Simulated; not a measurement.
# MoWN2: under pressure, part 4 of 4

This session takes MoWN2 and sets out to follow cell and modes under pressure.

DFT PBE, scalar-relativistic, plane waves, PAW. This is a trial structure built by rule; it need not be a known or stable form of this composition.

**7. Phonons at Γ at 10 GPa**

input.yaml

```yaml
crystal:
  lattice:
    - [1.6055211358, 0.9269480599, 4.4629314463]
    - [-1.6055211358, 0.9269480599, 4.4629314463]
    - [0.0, -1.8538961199, 4.4629314463]
  atoms:
    - { symbol: Mo, position: [0.5, 0.5, 0.5] }
    - { symbol: W, position: [0.0, 0.0, 0.0] }
    - { symbol: "N", position: [0.7475863767, 0.7475863767, 0.7475863767] }
    - { symbol: "N", position: [0.2524136233, 0.2524136233, 0.2524136233] }
basis:
  ecutwfc: 420
kpoints:
  mp_grid: { grid: [18, 18, 18] }
hamiltonian:
  xc: pbe
scf:
  occupations: { method: fermi_dirac, width: 0.15 }
output:
  eigenvalues: true
phonons:
  method: dfpt
  eigenvectors: true
```

Run with:

```sh
$ dft run input.yaml --threads 1 --pin off --max-ram 3072MiB --backend cpu --events-out ev --progress --plain --runs-dir out
```

The program printed:

```text
Warning: RAYON_NUM_THREADS=1 ignored (pool sized by the plan → 1); use --threads N
band count auto-derived: 24 (N_el = 38.0; filled up to band 19; 23 by the electrons, moments and atoms)
Engine: dft, x86_64-unknown-linux-gnu
Pseudopotentials: kind: paw
Pseudopotential: Mo, paw, valence charge 14, recommended cutoff 420 eV (normal), Mo.paw
Pseudopotential: W, paw, valence charge 14, recommended cutoff 420 eV (normal), W.paw
Pseudopotential: N, paw, valence charge 5, recommended cutoff 420 eV (normal), N.paw
Functional definition: PBE
  parameter kappa = 0.804
  parameter beta = 0.06672455060314922
  exchange = pbe_x(kappa = kappa, mu = beta*pi^2/3)
  correlation = pbe_c(beta = beta)
Crystal: 4 atoms, lattice volume = 39.851 Å³
Basis set: ecut = 420 eV, 789 PW (Γ), exchange–correlation on 72×72×72 points (8 copies of the dense FFT grid, shifted against one another)
Bands: 24, of which v1, the nominal top of the filled ones, is band 19 counted from 1 (18 counted from 0)
Symmetry: 12 space group operations
k-points: 1550 of 5832 (irreducible under 2 space group operations, time reversal used)
Non-local potential: Mo, projectors of the file, l = 0: 3, l = 1: 2, l = 2: 2, l = 3: 1
Non-local potential: W, projectors of the file, l = 0: 3, l = 1: 2, l = 2: 2, l = 3: 1
Non-local potential: N, projectors of the file, l = 0: 2, l = 1: 2, l = 2: 1
PAW form: soft (Blöchl's): semilocal exchange-correlation on the pseudo side does not see the compensation charge
PAW one-centre angular grid: Mo, 590 points (default); XC on 64 Gauss nodes
PAW one-centre angular grid: W, 590 points (default); XC on 64 Gauss nodes
PAW one-centre angular grid: N, 110 points (default); XC on 64 Gauss nodes
Initial density: superposition of atomic densities (neutral atoms: chi_scale 0, normalization atom), corrected by the library's trained network
Initial wavefunctions: pseudopotential atomic-orbital guess
Functional: x = pbe(κ = 0.804, μ = 0.2195149727645171), c = pbe(β = 0.06672455060314922)
SCF iter   1: F=—  HF=-16108.460456 eV  |F-HF|=—  |Δ(HF+E_count)|=         —  Δρ=8.94e-3  dr2=3.26e-2  ethr=1.77e-3  ⟨swp⟩=5.1  Hψ=368952  notcnv=0  defer=39
automatic band count: the SCF goes on with 29 bands, as 24 were too few: the levels above may hold too much charge
preconditioner: auto → Kerker (q_TF=auto, 2.707 Å⁻¹)  [metal: Δε(μ)=0.001 eV  Ē_g=11.835 eV  σ=0.150 eV  W_gap=0.00  n_scr=14 (ndim 8)  ℏωp=27.6 eV  f_vac=0.000  D(μ)=2.90/eV (n_scr^D=28)]
SCF iter   2: F=—  HF=-16108.459564 eV  |F-HF|=—  |Δ(HF+E_count)|=   8.92e-4  Δρ=4.79e-3  dr2=1.01e-2  ethr=8.57e-5  ⟨swp⟩=1.0  Hψ=57350  notcnv=0  defer=39
SCF iter   3: F=—  HF=-16108.459285 eV  |F-HF|=—  |Δ(HF+E_count)|=   2.79e-4  Δρ=4.73e-4  dr2=1.09e-4  ethr=2.66e-5  ⟨swp⟩=1.0  Hψ=43756  notcnv=0  defer=39
SCF iter   4: F=—  HF=-16108.459273 eV  |F-HF|=—  |Δ(HF+E_count)|=   1.15e-5  Δρ=1.15e-4  dr2=6.83e-6  ethr=2.87e-7  ⟨swp⟩=2.3  Hψ=56127  notcnv=0  defer=39
SCF iter   5: F=—  HF=-16108.459273 eV  |F-HF|=—  |Δ(HF+E_count)|=   5.93e-7  Δρ=2.89e-5  dr2=2.38e-7  ethr=1.80e-8  ⟨swp⟩=1.7  Hψ=51577  notcnv=0  defer=39
SCF iter   6: F=—  HF=-16108.459273 eV  |F-HF|=—  |Δ(HF+E_count)|=   1.28e-7  Δρ=5.23e-6  dr2=1.23e-8  ethr=6.27e-10  ⟨swp⟩=2.6  Hψ=70201  notcnv=0  defer=39
SCF iter   7: F=—  HF=-16108.459273 eV  |F-HF|=—  |Δ(HF+E_count)|=  7.51e-10  Δρ=1.15e-6  dr2=6.67e-10  ethr=3.24e-11  ⟨swp⟩=2.6  Hψ=66335  notcnv=0  defer=39
SCF iter   8: F=—  HF=-16108.459273 eV  |F-HF|=—  |Δ(HF+E_count)|=  4.18e-11  Δρ=2.47e-7  dr2=2.07e-11  ethr=1.75e-12  ⟨swp⟩=1.3  Hψ=47799  notcnv=0  defer=39
SCF iter   9: F=-16108.459273 eV  HF=-16108.459273 eV  |F-HF|=1.46e-11  |Δ(HF+E_count)|=  3.64e-12  Δρ=3.64e-8  dr2=6.16e-13  ethr=1.00e-12  ⟨swp⟩=8.2  Hψ=183053  notcnv=0
SCF 1 converged in 9 iterations: F = -16108.459273 eV  dr2 = 6.16e-13
DFPT response loops at Γ: preconditioner auto → Kerker (q_TF=auto, 2.707 Å⁻¹) (partly filled bands, converged f_vac=0.000); β = 1.00, the filter's whole step (`scf.mixing.beta` (0.50) is not read by the response loops under this deck's `scf.mixing.preconditioner`; to damp them name `kerker` or `kerker_dos`, under which they read `scf.mixing.beta`, and type it under 1.00, their step now; both keys bind the ground state too); Broyden in place of MSR1
the response loops of the zone centre start from zero, take more passes and end by a threshold: the memory limit or budget leaves too little room for the subspace of the ground state's own states beside the solves, or none could be made (phonons.method)
```

It took 4.8 min on 1 thread of Intel Xeon Platinum 8488C (Sapphire Rapids), shared host.

It was stopped at the time limit.

**8. Elastic constants at 10 GPa**

input.yaml, as its differences from that of step 7:

```diff
@@ -19,5 +19,8 @@
 output:
+  forces: true
+  stress: true
   eigenvalues: true
-phonons:
-  method: dfpt
-  eigenvectors: true
+elastic:
+  mode: relaxed_ion
+  amplitude: 0.005
+  stencil: two_point
```

Run with:

```sh
$ dft run input.yaml --threads 1 --pin off --max-ram 3072MiB --backend cpu --events-out ev --progress --plain --runs-dir out
```

The program printed:

```text
Warning: RAYON_NUM_THREADS=1 ignored (pool sized by the plan → 1); use --threads N
band count auto-derived: 25 (N_el = 38.0; filled up to band 19; 23 by the electrons, moments and atoms)
[... 10 set-up lines as earlier in the session ...]
Crystal: 4 atoms, lattice volume = 39.851 Å³
Basis set: ecut = 420 eV, 789 PW (Γ), exchange–correlation on 72×72×72 points (8 copies of the dense FFT grid, shifted against one another)
Bands: 25, of which v1, the nominal top of the filled ones, is band 19 counted from 1 (18 counted from 0)
[... 2 set-up lines as earlier in the session ...]
k-points: 580 of 5832
[... 10 set-up lines as earlier in the session ...]
SCF iter   1: F=—  HF=-16108.460491 eV  |F-HF|=—  |Δ(HF+E_count)|=         —  Δρ=8.96e-3  dr2=3.30e-2  ethr=1.77e-3  ⟨swp⟩=5.0  Hψ=65683  notcnv=0
preconditioner: auto → Kerker (q_TF=auto, 2.707 Å⁻¹)  [metal: Δε(μ)=0.001 eV  Ē_g=9.405 eV  σ=0.150 eV  W_gap=0.00  n_scr=14 (ndim 8)  ℏωp=27.6 eV  f_vac=0.000  D(μ)=2.90/eV (n_scr^D=28)]
SCF iter   2: F=—  HF=-16108.459497 eV  |F-HF|=—  |Δ(HF+E_count)|=   9.93e-4  Δρ=4.69e-3  dr2=9.51e-3  ethr=8.67e-5  ⟨swp⟩=1.0  Hψ=19140  notcnv=0
SCF iter   3: F=—  HF=-16108.459292 eV  |F-HF|=—  |Δ(HF+E_count)|=   2.05e-4  Δρ=4.99e-4  dr2=1.35e-4  ethr=2.50e-5  ⟨swp⟩=1.0  Hψ=14524  notcnv=0
SCF iter   4: F=—  HF=-16108.459274 eV  |F-HF|=—  |Δ(HF+E_count)|=   1.82e-5  Δρ=1.73e-4  dr2=1.08e-5  ethr=3.54e-7  ⟨swp⟩=2.1  Hψ=18815  notcnv=0
SCF iter   5: F=—  HF=-16108.459273 eV  |F-HF|=—  |Δ(HF+E_count)|=   1.26e-6  Δρ=5.14e-5  dr2=8.40e-7  ethr=2.85e-8  ⟨swp⟩=2.1  Hψ=19767  notcnv=0
SCF iter   6: F=—  HF=-16108.459273 eV  |F-HF|=—  |Δ(HF+E_count)|=   1.38e-8  Δρ=9.72e-6  dr2=2.78e-8  ethr=2.21e-9  ⟨swp⟩=2.3  Hψ=20442  notcnv=0
SCF iter   7: F=—  HF=-16108.459273 eV  |F-HF|=—  |Δ(HF+E_count)|=   1.32e-9  Δρ=1.55e-6  dr2=1.03e-9  ethr=7.31e-11  ⟨swp⟩=2.1  Hψ=20815  notcnv=0
SCF iter   8: F=—  HF=-16108.459273 eV  |F-HF|=—  |Δ(HF+E_count)|=  7.46e-11  Δρ=3.91e-7  dr2=4.87e-11  ethr=2.70e-12  ⟨swp⟩=2.2  Hψ=22144  notcnv=0
SCF iter   9: F=—  HF=-16108.459273 eV  |F-HF|=—  |Δ(HF+E_count)|=  7.28e-12  Δρ=6.01e-8  dr2=1.43e-12  ethr=1.28e-13 (applied; sched 1.00e-12)  ⟨swp⟩=2.4  Hψ=21686  notcnv=0
SCF iter  10: F=-16108.459273 eV  HF=-16108.459273 eV  |F-HF|=1.09e-11  |Δ(HF+E_count)|=  1.09e-11  Δρ=1.28e-8  dr2=4.02e-14  ethr=1.00e-12  ⟨swp⟩=5.0  Hψ=51359  notcnv=0
the search or the solves at the SCF's close seem to have found levels that the self-consistency loop had missed (the run counts 1). By its estimate they hold under 1e-12 electrons; where the run keeps them, the occupations were computed again with them
SCF 1 converged in 10 iterations: F = -16108.459273 eV  dr2 = 4.02e-14
relax step   1: F+E_penalty+E_count = -16108.45927265 eV  Δ(F+E_penalty+E_count) = +0.000e0 eV  max|allowed force component| = 8.954e-5 eV/Å  Δτ_max = 0.0000 Å  (10 SCF iters, accepted)
[... 2 set-up lines as earlier in the session ...]
iter 1 solved again at ethr=3.58e-8 eV; its pass at ethr=3.10e-3 eV (dr2=1.36e-5 eV) is discarded
SCF iter   1: F=—  HF=-16108.459273 eV  |F-HF|=—  |Δ(HF+E_count)|=         —  Δρ=1.63e-5  dr2=3.33e-7  ethr=3.58e-8  ⟨swp⟩=3.1  Hψ=100248  notcnv=0
preconditioner: auto → Kerker (q_TF=auto, 2.707 Å⁻¹)  [metal: Δε(μ)=0.005 eV  Ē_g=9.406 eV  σ=0.150 eV  W_gap=0.01  n_scr=14 (ndim 8)  ℏωp=27.6 eV  f_vac=0.000  D(μ)=2.90/eV (n_scr^D=28)]
SCF iter   2: F=—  HF=-16108.459273 eV  |F-HF|=—  |Δ(HF+E_count)|=   2.09e-7  Δρ=8.72e-6  dr2=1.08e-7  ethr=8.75e-10  ⟨swp⟩=1.6  Hψ=15499  notcnv=0
SCF iter   3: F=—  HF=-16108.459273 eV  |F-HF|=—  |Δ(HF+E_count)|=   1.21e-8  Δρ=1.54e-6  dr2=1.30e-9  ethr=2.84e-10  ⟨swp⟩=1.1  Hψ=14531  notcnv=0
SCF iter   4: F=—  HF=-16108.459273 eV  |F-HF|=—  |Δ(HF+E_count)|=  4.53e-10  Δρ=3.28e-7  dr2=6.83e-11  ethr=3.42e-12  ⟨swp⟩=2.1  Hψ=19777  notcnv=0
SCF iter   5: F=—  HF=-16108.459273 eV  |F-HF|=—  |Δ(HF+E_count)|=  1.64e-11  Δρ=9.42e-8  dr2=3.88e-12  ethr=1.80e-13 (applied; sched 1.00e-12)  ⟨swp⟩=2.0  Hψ=20379  notcnv=0
SCF iter   6: F=—  HF=-16108.459273 eV  |F-HF|=—  |Δ(HF+E_count)|=  5.46e-12  Δρ=2.21e-8  dr2=1.70e-13  ethr=1.02e-14 (applied; sched 1.00e-12)  ⟨swp⟩=2.1  Hψ=19641  notcnv=0
SCF iter   7: F=-16108.459273 eV  HF=-16108.459273 eV  |F-HF|=0.00e0  |Δ(HF+E_count)|=  1.82e-12  Δρ=3.20e-9  dr2=3.84e-15  ethr=1.00e-12  ⟨swp⟩=4.1  Hψ=45306  notcnv=0
SCF 2 converged in 7 iterations: F = -16108.459273 eV  dr2 = 3.84e-15
relax step   2: F+E_penalty+E_count = -16108.45927265 eV  Δ(F+E_penalty+E_count) = -5.239e-10 eV  max|allowed force component| = 3.913e-5 eV/Å  Δτ_max = 0.0000 Å  (7 SCF iters, accepted)
iter 1 solved again at ethr=4.23e-8 eV; its pass at ethr=3.10e-3 eV (dr2=1.61e-5 eV) is discarded
SCF iter   1: F=—  HF=-16108.459272 eV  |F-HF|=—  |Δ(HF+E_count)|=         —  Δρ=4.10e-7  dr2=2.68e-11  ethr=4.23e-8  ⟨swp⟩=3.1  Hψ=99437  notcnv=0
eigensolver tolerance schedule: the retry pair's looser diagonalisation over-reported the residual by 600155.28 of it (diagonalisation noise at an unbounded share of the residual, at the tolerance the schedule requests for it); recorded, not acted on — ethr = c·dr2/N_el stays at c = 1.0e-1
SCF iter   2: F=—  HF=-16108.459273 eV  |F-HF|=—  |Δ(HF+E_count)|=   3.53e-7  Δρ=1.75e-7  dr2=4.23e-12  ethr=7.06e-14 (applied; sched 1.00e-12)  ⟨swp⟩=4.7  Hψ=47021  notcnv=0
SCF iter   3: F=—  HF=-16108.459273 eV  |F-HF|=—  |Δ(HF+E_count)|=  3.64e-12  Δρ=1.21e-7  dr2=2.11e-12  ethr=1.11e-14 (applied; sched 1.00e-12)  ⟨swp⟩=1.0  Hψ=14511  notcnv=0
SCF iter   4: F=—  HF=-16108.459273 eV  |F-HF|=—  |Δ(HF+E_count)|=  7.28e-12  Δρ=6.56e-8  dr2=6.72e-13  ethr=5.54e-15 (applied; sched 1.00e-12)  ⟨swp⟩=1.0  Hψ=14512  notcnv=0
SCF iter   5: F=—  HF=-16108.459273 eV  |F-HF|=—  |Δ(HF+E_count)|=    0.00e0  Δρ=5.05e-8  dr2=4.13e-13  ethr=1.77e-15 (applied; sched 1.00e-12)  ⟨swp⟩=1.0  Hψ=14511  notcnv=0
SCF iter   6: F=—  HF=-16108.459273 eV  |F-HF|=—  |Δ(HF+E_count)|=    0.00e0  Δρ=4.63e-8  dr2=3.40e-13  ethr=1.09e-15 (applied; sched 1.00e-12)  ⟨swp⟩=1.0  Hψ=14500  notcnv=0
SCF iter   7: F=—  HF=-16108.459273 eV  |F-HF|=—  |Δ(HF+E_count)|=    0.00e0  Δρ=3.17e-8  dr2=1.59e-13  ethr=8.96e-16 (applied; sched 1.00e-12)  ⟨swp⟩=1.0  Hψ=14500  notcnv=0
iter 8 did not close the SCF: its close was put off for the readings that it lacked (scf_convergence_deferred on its scf_iter line)
SCF iter   8: F=-16108.459273 eV  HF=-16108.459273 eV  |F-HF|=9.09e-12  |Δ(HF+E_count)|=  5.46e-12  Δρ=1.68e-8  dr2=4.43e-14  ethr=4.19e-16 (applied; sched 1.00e-12)  ⟨swp⟩=1.0  Hψ=14500  notcnv=0
iter 9 did not close the SCF: its close was put off for the readings that it lacked (scf_convergence_deferred on its scf_iter line)
SCF iter   9: F=-16108.459273 eV  HF=-16108.459273 eV  |F-HF|=0.00e0  |Δ(HF+E_count)|=  3.64e-12  Δρ=9.13e-9  dr2=1.35e-14  ethr=2.63e-16 (applied; sched 1.00e-12)  ⟨swp⟩=1.0  Hψ=14500  notcnv=0
iter 10 did not close the SCF: its close was put off for the readings that it lacked (scf_convergence_deferred on its scf_iter line)
SCF iter  10: F=-16108.459273 eV  HF=-16108.459273 eV  |F-HF|=3.64e-12  |Δ(HF+E_count)|=  9.09e-12  Δρ=2.07e-10  dr2=2.07e-17  ethr=2.63e-16 (applied; sched 1.00e-12)  ⟨swp⟩=1.0  Hψ=14500  notcnv=0
iter 11 did not close the SCF: its close was put off for the readings that it lacked (scf_convergence_deferred on its scf_iter line)
SCF iter  11: F=-16108.459273 eV  HF=-16108.459273 eV  |F-HF|=0.00e0  |Δ(HF+E_count)|=  3.64e-12  Δρ=2.03e-10  dr2=1.59e-17  ethr=2.63e-16 (applied; sched 1.00e-12)  ⟨swp⟩=1.0  Hψ=14500  notcnv=0
SCF iter  12: F=-16108.459273 eV  HF=-16108.459273 eV  |F-HF|=1.09e-11  |Δ(HF+E_count)|=  7.28e-12  Δρ=5.83e-11  dr2=1.50e-18  ethr=1.00e-12  ⟨swp⟩=1.7  Hψ=31873  notcnv=0
SCF 3 converged in 12 iterations: F = -16108.459273 eV  dr2 = 1.50e-18
Crystal: 4 atoms, lattice volume = 39.652 Å³
[... 1 set-up line as earlier in the session ...]
k-points: 1550 of 5832
iter 1 solved again at ethr=8.52e-5 eV; its pass at ethr=3.10e-3 eV (dr2=3.24e-2 eV) is discarded
SCF iter   1: F=—  HF=-16108.458301 eV  |F-HF|=—  |Δ(HF+E_count)|=         —  Δρ=1.05e-2  dr2=3.30e-2  ethr=8.52e-5  ⟨swp⟩=1.0  Hψ=225384  notcnv=0
preconditioner: auto → Kerker (q_TF=auto, 2.709 Å⁻¹)  [metal: Δε(μ)=0.001 eV  Ē_g=9.496 eV  σ=0.150 eV  W_gap=0.00  n_scr=14 (ndim 8)  ℏωp=27.7 eV  f_vac=0.000  D(μ)=2.88/eV (n_scr^D=28)]
SCF iter   2: F=—  HF=-16108.448606 eV  |F-HF|=—  |Δ(HF+E_count)|=   9.70e-3  Δρ=5.06e-3  dr2=8.02e-3  ethr=8.52e-5  ⟨swp⟩=2.0  Hψ=65974  notcnv=0
SCF iter   3: F=—  HF=-16108.445560 eV  |F-HF|=—  |Δ(HF+E_count)|=   3.05e-3  Δρ=5.36e-4  dr2=7.52e-5  ethr=2.11e-5  ⟨swp⟩=2.0  Hψ=67157  notcnv=0
SCF iter   4: F=—  HF=-16108.445561 eV  |F-HF|=—  |Δ(HF+E_count)|=   8.02e-7  Δρ=9.56e-5  dr2=2.93e-6  ethr=1.98e-7  ⟨swp⟩=2.6  Hψ=71777  notcnv=0
SCF iter   5: F=—  HF=-16108.445559 eV  |F-HF|=—  |Δ(HF+E_count)|=   1.78e-6  Δρ=1.81e-5  dr2=1.14e-7  ethr=7.70e-9  ⟨swp⟩=2.1  Hψ=64385  notcnv=0
SCF iter   6: F=—  HF=-16108.445559 eV  |F-HF|=—  |Δ(HF+E_count)|=   4.99e-9  Δρ=3.44e-6  dr2=2.89e-9  ethr=3.01e-10  ⟨swp⟩=2.7  Hψ=63522  notcnv=0
SCF iter   7: F=—  HF=-16108.445559 eV  |F-HF|=—  |Δ(HF+E_count)|=  2.47e-10  Δρ=5.92e-7  dr2=9.08e-11  ethr=7.61e-12  ⟨swp⟩=2.7  Hψ=67974  notcnv=0
SCF iter   8: F=—  HF=-16108.445559 eV  |F-HF|=—  |Δ(HF+E_count)|=  9.09e-12  Δρ=9.02e-8  dr2=1.94e-12  ethr=2.39e-13 (applied; sched 1.00e-12)  ⟨swp⟩=2.6  Hψ=62858  notcnv=0
SCF iter   9: F=-16108.445559 eV  HF=-16108.445559 eV  |F-HF|=3.64e-12  |Δ(HF+E_count)|=  1.82e-12  Δρ=1.63e-8  dr2=7.18e-14  ethr=1.00e-12  ⟨swp⟩=4.7  Hψ=132881  notcnv=0
SCF 4 converged in 9 iterations: F = -16108.445559 eV  dr2 = 7.18e-14
relax step   1: F+E_penalty+E_count = -16108.44555902 eV  Δ(F+E_penalty+E_count) = +0.000e0 eV  max|allowed force component| = 1.147e-2 eV/Å  Δτ_max = 0.0000 Å  (9 SCF iters, accepted)
[... 11 lines left out ...]
relax step   2: F+E_penalty+E_count = -16108.44557201 eV  Δ(F+E_penalty+E_count) = -1.299e-5 eV  max|allowed force component| = 1.608e-3 eV/Å  Δτ_max = 0.0010 Å  (7 SCF iters, accepted)
SCF iter   1: F=—  HF=-16108.445572 eV  |F-HF|=—  |Δ(HF+E_count)|=         —  Δρ=1.47e-5  dr2=7.76e-8  ethr=1.82e-9  ⟨swp⟩=8.6  Hψ=183357  notcnv=0
SCF iter   2: F=—  HF=-16108.445572 eV  |F-HF|=—  |Δ(HF+E_count)|=   3.69e-7  Δρ=8.84e-6  dr2=2.87e-8  ethr=2.04e-10  ⟨swp⟩=1.0  Hψ=51153  notcnv=0
SCF iter   3: F=—  HF=-16108.445572 eV  |F-HF|=—  |Δ(HF+E_count)|=   1.00e-8  Δρ=1.22e-6  dr2=2.61e-10  ethr=7.54e-11  ⟨swp⟩=2.0  Hψ=54072  notcnv=0
SCF iter   4: F=—  HF=-16108.445572 eV  |F-HF|=—  |Δ(HF+E_count)|=  1.82e-11  Δρ=1.33e-7  dr2=4.53e-12  ethr=6.87e-13 (applied; sched 1.00e-12)  ⟨swp⟩=2.5  Hψ=63085  notcnv=0
SCF iter   5: F=—  HF=-16108.445572 eV  |F-HF|=—  |Δ(HF+E_count)|=  5.46e-12  Δρ=3.51e-8  dr2=3.23e-13  ethr=1.19e-14 (applied; sched 1.00e-12)  ⟨swp⟩=2.3  Hψ=61770  notcnv=0
iter 6 did not close the SCF: its close was put off for the readings that it lacked (scf_convergence_deferred on its scf_iter line)
SCF iter   6: F=-16108.445572 eV  HF=-16108.445572 eV  |F-HF|=5.46e-12  |Δ(HF+E_count)|=  1.82e-12  Δρ=5.46e-9  dr2=6.56e-15  ethr=8.51e-16 (applied; sched 1.00e-12)  ⟨swp⟩=2.5  Hψ=56347  notcnv=0
iter 7 did not close the SCF: its close was put off for the readings that it lacked (scf_convergence_deferred on its scf_iter line)
SCF iter   7: F=-16108.445572 eV  HF=-16108.445572 eV  |F-HF|=1.82e-12  |Δ(HF+E_count)|=  1.82e-12  Δρ=9.38e-10  dr2=1.98e-16  ethr=2.63e-16 (applied; sched 1.00e-12)  ⟨swp⟩=1.0  Hψ=38750  notcnv=0
iter 8 did not close the SCF: its close was put off for the readings that it lacked (scf_convergence_deferred on its scf_iter line)
SCF iter   8: F=-16108.445572 eV  HF=-16108.445572 eV  |F-HF|=0.00e0  |Δ(HF+E_count)|=  1.82e-12  Δρ=1.77e-10  dr2=8.37e-18  ethr=2.63e-16 (applied; sched 1.00e-12)  ⟨swp⟩=1.0  Hψ=38750  notcnv=0
iter 9 did not close the SCF: its close was put off for the readings that it lacked (scf_convergence_deferred on its scf_iter line)
SCF iter   9: F=-16108.445572 eV  HF=-16108.445572 eV  |F-HF|=3.64e-12  |Δ(HF+E_count)|=  3.64e-12  Δρ=4.27e-11  dr2=6.40e-19  ethr=2.63e-16 (applied; sched 1.00e-12)  ⟨swp⟩=1.0  Hψ=38750  notcnv=0
SCF iter  10: F=-16108.445572 eV  HF=-16108.445572 eV  |F-HF|=3.64e-12  |Δ(HF+E_count)|=  5.46e-12  Δρ=1.97e-11  dr2=1.53e-19  ethr=1.00e-12  ⟨swp⟩=1.0  Hψ=83794  notcnv=0
SCF 6 converged in 10 iterations: F = -16108.445572 eV  dr2 = 1.53e-19
relax step   3: F+E_penalty+E_count = -16108.44557217 eV  Δ(F+E_penalty+E_count) = -1.658e-7 eV  max|allowed force component| = 7.454e-5 eV/Å  Δτ_max = 0.0001 Å  (10 SCF iters, accepted)
SCF iter   1: F=—  HF=-16108.445572 eV  |F-HF|=—  |Δ(HF+E_count)|=         —  Δρ=9.20e-7  dr2=3.04e-10  ethr=8.11e-12  ⟨swp⟩=10.0  Hψ=205248  notcnv=0
Step cancelled. What follows is not a result of the run: it is the report of the last solve that finished, which converged after 10 SCF iterations.
Free energy (F): -16108.445572 eV
Harris-Foulkes:  -16108.445572 eV  (|F-HF|=3.64e-12)
Internal energy: -16108.234919 eV  (E = F + TS)
E sigma→0 (E₀):  -16108.340246 eV
Entropy (-TS):   -0.210653 eV (-52.663 meV/atom)
Fermi energy:    22.456474 eV
--- Per-component energies (eV) ---
  E_band       = -35.806170
  E_kinetic    = 1163.895559
  E_local      = -1510.938118  (includes V_loc(G=0)·N_el)
  E_nonlocal   = 235.566837
  E_hartree    = 503.769088
  E_xc         = -572.966071
  E_vxc        = -624.011153  (∫ρ·V_xc dr)
  E_paw        = -12018.949587  (= ΣΔE_a)
  E_vpaw       = -307.857669  (= ΣTr[D̂ρ^β])
  E_aug_tail   = 0.000198  (compensation charges beyond the density's cutoff)
  E_ewald      = -3908.612825
  E_smearing   = -0.210653  (= −TS)
  E_closure    = 0.000000  (closes the sum)
  Σ components = -16108.445572   (vs F -16108.445572, Δ=0.00e0)
--- Forces (eV/Å), atoms counted from 1 ---
  atom   1  Mo     0.00000000     0.00000000    -0.00000000
  atom   2  W      0.00000000     0.00000000     0.00000000
  atom   3  N     -0.00000000     0.00007454    -0.00004215
  atom   4  N      0.00000000    -0.00007454     0.00004215
  max |Σ_I F_I| component: 6.78e-21 eV/Å
End of that report.
Error: SIGTERM received: cancelled by the caller after 1 completed SCF iterations
```

It took 4.3 min on 1 thread of Intel Xeon Platinum 8488C (Sapphire Rapids), shared host.

Time ran out before the run ended; nothing from it is used below.

**9. The pressures side by side**

– marks what wasn't computed in this session; modes, where two pressures or more have them, stand by rank, without the LO field. With fixed occupations a gap that closes under pressure can go unseen.

|  | 0 GPa | 3 GPa | 10 GPa |
| --- | --- | --- | --- |
| volume (Å³/atom) | 10.25 | 10.16 | 9.96 |
| gap on the mesh (eV) | 0.00 | 0.00 | 0.00 |

**10. Results**

What follows sums up all 4 parts.

| quantity | value |
| --- | --- |
| volume at 10 GPa | 0.972 of that at rest |
| step 6, run with dispersion d3bjatm (against step 5) | -423.4 meV/atom; the pressure goes from 10.0 to 3.8 GPa |

In words: 4 runs did not end normally (timeout), so the aim is met only in part. At 10 GPa the volume is 2.8 % smaller. Other phases may be more stable at such pressures. The runs treat W without spin-orbit coupling.
